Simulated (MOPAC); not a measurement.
# C6H5O− (SMILES [O-]c1ccccc1): AM1

Aim: the adiabatic ionisation energy of C6H5O− at AM1, from 2 runs. 

Program for the calculation: MOPAC 23.2.5.

4 further runs of the same task are left out: 4 set aside as unsound or not needed.

## 1. The structure to begin with

C6H5O−: 12 atoms, total charge -1, spin state singlet. SMILES: `[O-]c1ccccc1`. All atoms were displaced at random from a relaxed shape. The run starts from this shape.

Bond lengths: O1–C2 1.249 Å, C2–C3 1.446 Å, C3–C4 1.376 Å, C4–C5 1.395 Å, C5–C6 1.393 Å, C2–C7 1.421 Å, C6–C7 1.386 Å, C3–H8 1.105 Å, C4–H9 1.101 Å, C5–H10 1.087 Å, C6–H11 1.109 Å, C7–H12 1.082 Å. Some angles: O1–C2–C3 122.9°, O1–C2–C7 123.7°, C3–C2–C7 113.4°, C2–C3–C4 122.7°, C3–C4–C5 121.9°, C4–C5–C6 117.1°, C5–C6–C7 121.7°, C2–C7–C6 123.2°, C2–C3–H8 116.9°, C4–C3–H8 120.4°.

## 2. A structure relaxation at AM1

The input, input.mop:

```
am1 gnorm=0.05 precise cycles=300 mullik disp charge=-1 threads=1 aux(precision=6)
C6H5O charge -1

O     -0.223499 1    -2.683346 1    -0.232803 1
C     -0.113545 1    -1.443625 1    -0.129012 1
C     -0.738346 1    -0.685701 1     0.931626 1
C     -0.602793 1     0.678703 1     1.050799 1
C      0.112257 1     1.432215 1     0.119917 1
C      0.723405 1     0.738723 1    -0.922617 1
C      0.625304 1    -0.639111 1    -1.037211 1
H     -1.319031 1    -1.257088 1     1.678904 1
H     -1.087832 1     1.203375 1     1.888792 1
H      0.199060 1     2.513546 1     0.195590 1
H      1.324550 1     1.277654 1    -1.683500 1
H      1.096076 1    -1.128397 1    -1.879598 1
```

The run is started by

```bash
$ mopac input.mop
```

input.out:

```text
MOPAC v23.2.5
AM1 CALCULATION RESULTS
[...]
 *  GNORM      - EXIT WHEN GRADIENT NORM DROPS BELOW 0.050
[...]
           Empirical Formula: C6 H5 O  =    12 atoms
      MOLECULAR POINT GROUP   :   C2v
[...]
 CYCLE:     1 TIME:   0.004 TIME LEFT:  2.00D  GRAD.:    75.874 HEAT: -39.57246
[...]
 CYCLE:    27 TIME:   0.004 TIME LEFT:  2.00D  GRAD.:     0.032 HEAT: -41.05337
[...]
     SCF FIELD WAS ACHIEVED
[...]
                              SUM =        -41.05337 KCAL/MOL = FINAL HEAT OF FORMATION
          TOTAL ENERGY            =      -1158.09912 EV
          ELECTRONIC ENERGY       =      -4264.76423 EV
          CORE-CORE REPULSION     =       3106.66511 EV
          COSMO AREA              =        127.30 SQUARE ANGSTROMS
          COSMO VOLUME            =        116.81 CUBIC ANGSTROMS
          GRADIENT NORM           =          0.03157          =       0.00911 PER ATOM
          IONIZATION POTENTIAL    =          2.702355 EV
          HOMO LUMO ENERGIES (EV) =         -2.702  5.627
          NO. OF FILLED LEVELS    =         18
          MOLECULAR WEIGHT        =         93.1049         POINT GROUP:  C2v
[...]
                             CARTESIAN COORDINATES
   1    O       -0.224035644    -2.685022816    -0.229034885
   2    C       -0.118886021    -1.425063749    -0.121737395
   3    C       -0.741282376    -0.689277806     0.952683321
   4    C       -0.617351304     0.678360366     1.053713012
   5    C        0.117549464     1.416646560     0.119708007
   6    C        0.734617871     0.734820814    -0.934744602
   7    C        0.631166031    -0.631965565    -1.065960692
   8    H       -1.319035021    -1.259096396     1.689647275
   9    H       -1.104978954     1.210024657     1.886000450
  10    H        0.207614223     2.503074806     0.211867664
  11    H        1.314644955     1.311062363    -1.672761743
  12    H        1.118332628    -1.157291789    -1.895608969
[...]
              NET ATOMIC CHARGES AND DIPOLE CONTRIBUTIONS
  ATOM NO.   TYPE          CHARGE      No. of ELECS.   s-Pop       p-Pop
    1          O          -0.532815        6.5328     1.91751     4.61531
    2          C           0.273507        3.7265     1.19021     2.53629
    3          C          -0.340488        4.3405     1.22659     3.11390
    4          C          -0.063198        4.0632     1.20628     2.85692
    5          C          -0.338696        4.3387     1.20378     3.13492
    6          C          -0.063194        4.0632     1.20628     2.85691
    7          C          -0.340489        4.3405     1.22660     3.11389
    8          H           0.094678        0.9053     0.90532
    9          H           0.067739        0.9323     0.93226
   10          H           0.080535        0.9195     0.91947
   11          H           0.067739        0.9323     0.93226
   12          H           0.094682        0.9053     0.90532
 DIPOLE           X         Y         Z       TOTAL
 POINT-CHG.     0.258     3.087     0.263     3.109
 HYBRID         0.049     0.582     0.050     0.586
 SUM            0.306     3.669     0.312     3.695
[...]
 * JOB ENDED NORMALLY *
[...]
```

Run time: 0.13 s. Hardware: 1 thread of Arm Neoverse V1, shared host.

Steps, from the record of the run:

| step | energy from the first frame kept (eV) | largest force (eV/Å) |
| --- | --- | --- |
| 0 | 0.0000 | 1.9371 |
| 2 | -0.0205 | 1.5662 |
| 4 | -0.0563 | 0.5428 |
| 6 | -0.0617 | 0.2091 |
| 8 | -0.0630 | 0.1398 |
| 10 | -0.0637 | 0.0462 |
| 12 | -0.0638 | 0.0950 |
| 14 | -0.0639 | 0.1033 |
| 16 | -0.0640 | 0.0397 |
| 18 | -0.0641 | 0.0370 |
| 20 | -0.0641 | 0.0124 |
| 22 | -0.0642 | 0.0158 |
| 24 | -0.0642 | 0.0019 |
| 26 | -0.0642 | 0.0007 |

After the run. Bond lengths: O1–C2 1.269 Å, C2–C3 1.443 Å, C3–C4 1.377 Å, C4–C5 1.399 Å, C5–C6 1.399 Å, C2–C7 1.443 Å, C6–C7 1.377 Å, C3–H8 1.096 Å, C4–H9 1.101 Å, C5–H10 1.094 Å, C6–H11 1.101 Å, C7–H12 1.096 Å. Some angles: O1–C2–C3 122.2°, O1–C2–C7 122.2°, C3–C2–C7 115.5°, C2–C3–C4 121.5°, C3–C4–C5 121.5°, C4–C5–C6 118.5°, C5–C6–C7 121.5°, C2–C7–C6 121.5°, C2–C3–H8 117.6°, C4–C3–H8 121.0°.

## 3. Doublet neutral C6H5O: a geometry optimisation at AM1

The input, mol.mop:

```
AM1 DISP GNORM=0.05 DOUBLET CYCLES=300 AUX(PRECISION=9) THREADS=1
C6H5O optimise

O     -0.224036 +1    -2.685023 +1    -0.229035 +1
C     -0.118886 +1    -1.425064 +1    -0.121737 +1
C     -0.741282 +1    -0.689278 +1     0.952683 +1
C     -0.617351 +1     0.678360 +1     1.053713 +1
C      0.117549 +1     1.416647 +1     0.119708 +1
C      0.734618 +1     0.734821 +1    -0.934745 +1
C      0.631166 +1    -0.631966 +1    -1.065961 +1
H     -1.319035 +1    -1.259096 +1     1.689647 +1
H     -1.104979 +1     1.210025 +1     1.886000 +1
H      0.207614 +1     2.503075 +1     0.211868 +1
H      1.314645 +1     1.311062 +1    -1.672762 +1
H      1.118333 +1    -1.157292 +1    -1.895609 +1
```

The run is started by

```bash
$ mopac mol.mop
```

mol.out, shortened:

```text
MOPAC v23.2.5
AM1 CALCULATION RESULTS
[...]
 *  GNORM      - EXIT WHEN GRADIENT NORM DROPS BELOW 0.050
[...]
           Empirical Formula: C6 H5 O  =    12 atoms
      MOLECULAR POINT GROUP   :   C2v
[...]
 CYCLE:     1 TIME:   0.012 TIME LEFT:  2.00D  GRAD.:    51.733 HEAT:  5.590019
[...]
 CYCLE:    30 TIME:   0.004 TIME LEFT:  2.00D  GRAD.:     0.040 HEAT:  4.639683
[...]
     SCF FIELD WAS ACHIEVED
[...]
                              SUM =          4.63968 KCAL/MOL = FINAL HEAT OF FORMATION
          TOTAL ENERGY            =      -1156.11768 EV
          ELECTRONIC ENERGY       =      -4254.48515 EV
          CORE-CORE REPULSION     =       3098.36747 EV
          COSMO AREA              =        127.55 SQUARE ANGSTROMS
          COSMO VOLUME            =        117.10 CUBIC ANGSTROMS
          GRADIENT NORM           =          0.03972          =       0.01147 PER ATOM
          IONIZATION POTENTIAL    =          9.665390 EV
          ALPHA SOMO LUMO (EV)    =         -9.665  0.282
          BETA  SOMO LUMO (EV)    =        -10.544 -1.372
          NO. OF ALPHA ELECTRONS  =         18
          NO. OF BETA  ELECTRONS  =         17
          MOLECULAR WEIGHT        =         93.1049         POINT GROUP:  C2v
[...]
                             CARTESIAN COORDINATES
[...]
              NET ATOMIC CHARGES AND DIPOLE CONTRIBUTIONS
  ATOM NO.   TYPE          CHARGE      No. of ELECS.   s-Pop       p-Pop
    1          O          -0.252978        6.2530     1.91585     4.33713
    2          C           0.208137        3.7919     1.20724     2.58462
    3          C          -0.163032        4.1630     1.24656     2.91647
    4          C          -0.122164        4.1222     1.21949     2.90268
    5          C          -0.109391        4.1094     1.22898     2.88041
    6          C          -0.122172        4.1222     1.21948     2.90270
    7          C          -0.163021        4.1630     1.24656     2.91646
    8          H           0.153287        0.8467     0.84671
    9          H           0.139196        0.8608     0.86080
   10          H           0.139663        0.8603     0.86034
   11          H           0.139189        0.8608     0.86081
   12          H           0.153286        0.8467     0.84671
 DIPOLE           X         Y         Z       TOTAL
[...]
                    (S**2)  =    1.141004
[...]
 * JOB ENDED NORMALLY *
[...]
```

It took 0.14 s on 1 thread of Arm Neoverse V1, shared host.

Steps, from the record of the run:

| step | energy from the first frame kept (eV) | largest force (eV/Å) |
| --- | --- | --- |
| 0 | 0.0000 | 1.3452 |
| 2 | -0.0303 | 0.6852 |
| 4 | -0.0388 | 0.2257 |
| 6 | -0.0406 | 0.0941 |
| 8 | -0.0411 | 0.0649 |
| 10 | -0.0411 | 0.0469 |
| 12 | -0.0412 | 0.0291 |
| 14 | -0.0412 | 0.0096 |
| 16 | -0.0412 | 0.0042 |
| 18 | -0.0412 | 0.0058 |
| 20 | -0.0412 | 0.0015 |
| 22 | -0.0412 | 0.0012 |
| 24 | -0.0412 | 0.0013 |
| 26 | -0.0412 | 0.0015 |
| 28 | -0.0412 | 0.0010 |
| 29 | -0.0412 | 0.0007 |

After the run. Bond lengths: O1–C2 1.253 Å, C2–C3 1.461 Å, C3–C4 1.380 Å, C4–C5 1.410 Å, C5–C6 1.410 Å, C2–C7 1.461 Å, C6–C7 1.380 Å, C3–H8 1.099 Å, C4–H9 1.101 Å, C5–H10 1.099 Å, C6–H11 1.101 Å, C7–H12 1.099 Å. Some angles: O1–C2–C3 121.6°, O1–C2–C7 121.6°, C3–C2–C7 116.8°, C2–C3–C4 120.6°, C3–C4–C5 120.9°, C4–C5–C6 120.2°, C5–C6–C7 120.9°, C2–C7–C6 120.6°, C2–C3–H8 117.5°, C4–C3–H8 121.8°.

## 4. Outcome

At AM1:

| quantity | value |
| --- | --- |
| run 1, AM1: total energy at the end | -42.55936 Eh |
| run 1, AM1: HOMO energy | -2.70 eV |
| run 1, AM1: LUMO energy | 5.63 eV |
| run 1, AM1: HOMO–LUMO gap | 8.33 eV |
| run 1, AM1: heat of formation | -41.1 kcal/mol |
| doublet neutral C6H5O: total energy at the end | -42.48654 Eh |
| doublet neutral C6H5O: dipole moment | 3.23 D |
| doublet neutral C6H5O: HOMO energy (over α and β) | -9.66 eV |
| doublet neutral C6H5O: LUMO energy (over α and β) | -1.37 eV |
| doublet neutral C6H5O: heat of formation | 4.6 kcal/mol |
| doublet neutral C6H5O: ⟨S²⟩ | 1.141 |
| adiabatic ionisation energy (to the doublet neutral, no zero-point term) | 1.981 eV |

The adiabatic ionisation energy (to the doublet neutral, no zero-point term) is 1.98 eV (191 kJ/mol). The optimisation (run 1, AM1) took 26 steps and changed the energy by -0.064 eV. Mulliken charges (run 1, AM1) run from -0.55 on O1 to +0.31 on C2. ⟨S²⟩ (doublet neutral C6H5O) is 1.14 where a pure doublet has 0.75: the reference is spin-contaminated. The optimisation (doublet neutral C6H5O) took 29 steps and changed the energy by -0.041 eV.
